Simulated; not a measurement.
**H7NOSiSn: energies of removing a hydrogen from a Python script**

Wanted for H7NOSiSn: energies of removing a hydrogen. SMILES: N[SiH](O)[SnH3].

Program: the Python package of the program. Level of theory: r2SCAN0/def2-TZVP. These are calculated values, not measurements.

### 1 The system

Bond lengths: N1–Si2 1.723 Å, Si2–O3 1.712 Å, Si2–Sn4 2.492 Å, N1–H5 1.049 Å, N1–H6 1.037 Å, Si2–H7 1.493 Å, O3–H8 1.048 Å, Sn4–H9 1.824 Å, Sn4–H10 1.697 Å, Sn4–H11 1.793 Å. Angles (14 of 16 angles, heavy atoms first): N1–Si2–O3 108.4°, N1–Si2–Sn4 110.7°, O3–Si2–Sn4 109.1°, N1–Si2–H7 110.7°, O3–Si2–H7 109.6°, Sn4–Si2–H7 108.3°, Si2–N1–H5 110.2°, Si2–N1–H6 111.5°, Si2–O3–H8 104.0°, Si2–Sn4–H9 108.8°, Si2–Sn4–H10 112.9°, Si2–Sn4–H11 108.8°, H5–N1–H6 104.6°, H9–Sn4–H10 109.4°.

Input file h7nosisn.xyz:

```xyz
11

N    -1.16910    1.43880   -0.72810
Si    0.36550    0.75070   -0.35580
O     1.14730    0.34760   -1.82510
Sn    0.09540   -1.31140    1.01660
H    -1.68860    1.66410    0.15440
H    -1.77810    0.76280   -1.22490
H     1.20630    1.71810    0.41050
H     2.07100   -0.04500   -1.52220
H    -0.79890   -0.88410    2.54840
H     1.57650   -2.03940    1.41320
H    -0.96190   -2.45920    0.13360
```

### 2 The code

The input, bde.py:

```python
"""X-H bond energies of H7NOSiSn without relaxation."""

import dft as az

BASIS = "def2-TZVP"
FUNCTIONAL = "R2SCAN0"


def total_energy(molecule, charge=0, unpaired=0):
    calc = molecule.calculation().basis(gaussian=BASIS).functional(FUNCTIONAL)
    if charge:
        calc = calc.charge(charge)
    if unpaired:
        calc = calc.spin("collinear", total=unpaired)
    return calc.run(threads=1, pin="off").report["free_energy_ev"]

def without(molecule, index):
    rest = az.Crystal.molecule()
    for i, site in enumerate(molecule.cartesian_sites):
        if i != index:
            rest = rest.atom(site.symbol, site.position_ang)
    return rest


def main() -> None:
    molecule = az.Crystal.molecule_from_extxyz("h7nosisn.xyz")

    whole = total_energy(molecule, 0)
    hydrogen = total_energy(az.Crystal.molecule().atom("H", (0, 0, 0)), 0, 1)
    print(f"E(molecule) = {whole:.5f} eV, E(H) = {hydrogen:.5f} eV")
    for index in [5, 6, 7]:
        radical = total_energy(without(molecule, index), 0, 1)
        print(f"H{index}: homolysis {(radical + hydrogen - whole):.3f} eV")


if __name__ == "__main__":
    main()
```

### 3 The calls as engine input

The package turns the script's settings into the engine's input (first run):

```yaml
crystal:
  periodic: [false, false, false]
  atoms:
    - { symbol: "N", position_ang: [-1.1691, 1.4388, -0.7281] }
    - { symbol: Si, position_ang: [0.3655, 0.7507, -0.3558] }
    - { symbol: O, position_ang: [1.1473, 0.3476, -1.8251] }
    - { symbol: Sn, position_ang: [0.0954, -1.3114, 1.0166] }
    - { symbol: H, position_ang: [-1.6886, 1.6641, 0.1544] }
    - { symbol: H, position_ang: [-1.7781, 0.7628, -1.2249] }
    - { symbol: H, position_ang: [1.2063, 1.7181, 0.4105] }
    - { symbol: H, position_ang: [2.071, -0.045, -1.5222] }
    - { symbol: H, position_ang: [-0.7989, -0.8841, 2.5484] }
    - { symbol: H, position_ang: [1.5765, -2.0394, 1.4132] }
    - { symbol: H, position_ang: [-0.9619, -2.4592, 0.1336] }
basis:
  gaussian:
    orbitals: def2-TZVP
hamiltonian:
  xc: r2scan0
```

### 4 The run

Command:

```console
> python bde.py
```

What it wrote:

```text
E(molecule) = -17361.36669 eV, E(H) = -13.60215 eV
H5: homolysis 4.696 eV
H6: homolysis 3.874 eV
H7: homolysis 4.726 eV
```

It took 2.5 min on 1 thread of Arm Neoverse V2, shared host; peak memory 0.92 GiB.

### 5 What changed from run to run

The engine's inputs for some of the other runs:

Run 2, against run 1:

```diff
@@ -4,11 +4 @@
-    - { symbol: "N", position_ang: [-1.1691, 1.4388, -0.7281] }
-    - { symbol: Si, position_ang: [0.3655, 0.7507, -0.3558] }
-    - { symbol: O, position_ang: [1.1473, 0.3476, -1.8251] }
-    - { symbol: Sn, position_ang: [0.0954, -1.3114, 1.0166] }
-    - { symbol: H, position_ang: [-1.6886, 1.6641, 0.1544] }
-    - { symbol: H, position_ang: [-1.7781, 0.7628, -1.2249] }
-    - { symbol: H, position_ang: [1.2063, 1.7181, 0.4105] }
-    - { symbol: H, position_ang: [2.071, -0.045, -1.5222] }
-    - { symbol: H, position_ang: [-0.7989, -0.8841, 2.5484] }
-    - { symbol: H, position_ang: [1.5765, -2.0394, 1.4132] }
-    - { symbol: H, position_ang: [-0.9619, -2.4592, 0.1336] }
+    - { symbol: H, position_ang: [0.0, 0.0, 0.0] }
@@ -19,0 +10,3 @@
+magnetization:
+  spin_polarized: true
+  initial_magnetization: 1.0
```

Run 3, against run 1:

```diff
@@ -9 +8,0 @@
-    - { symbol: H, position_ang: [-1.7781, 0.7628, -1.2249] }
@@ -19,0 +19,3 @@
+magnetization:
+  spin_polarized: true
+  initial_magnetization: 1.0
```

Run 5, against run 1:

```diff
@@ -11 +10,0 @@
-    - { symbol: H, position_ang: [2.071, -0.045, -1.5222] }
@@ -19,0 +19,3 @@
+magnetization:
+  spin_polarized: true
+  initial_magnetization: 1.0
```

### 6 What the script built

Run 5 starts from these 10 atoms:

```xyz
10

N    -1.169    1.439   -0.728
Si    0.365    0.751   -0.356
O     1.147    0.348   -1.825
Sn    0.095   -1.311    1.017
H    -1.689    1.664    0.154
H    -1.778    0.763   -1.225
H     1.206    1.718    0.410
H    -0.799   -0.884    2.548
H     1.577   -2.039    1.413
H    -0.962   -2.459    0.134
```

### 7 What each run gave

One row for each of the 5 runs:

```
run    system  unpaired or total moment  energy (eV)  <S²>  SCF cycles  CPU time (s)
  1  H7NOSiSn                   not set  -17361.3667  0.00          16            12
  2         H                         1     -13.6022  0.75           8          0.26
  3  H6NOSiSn                         1  -17343.0682  0.76          30            34
  4  H6NOSiSn                         1  -17343.8904  0.76          20            26
  5  H6NOSiSn                         1  -17343.0385  0.76          48            77
```

Totals carry meaning only in balanced differences at one level of theory.

### 8 Outcome

| quantity | value |
| --- | --- |
| weakest bond to hydrogen among those tried (homolysis) | H6 (counted from 0), 3.874 eV |
| runs compared | 5 |

The fragments aren't relaxed and zero-point energy is left out, so these aren't bond dissociation enthalpies. All 5 runs converged, in 8 to 48 cycles. Reading the output:
- The geometry is a force-field or estimated start, not a minimum of this method, and the basis set is short of its limit. All parts are taken at fixed geometry, without zero-point energy.
- def2 sets replace the cores of elements past krypton by effective core potentials.
- The spin-orbit lowering of heavy atoms is left out.
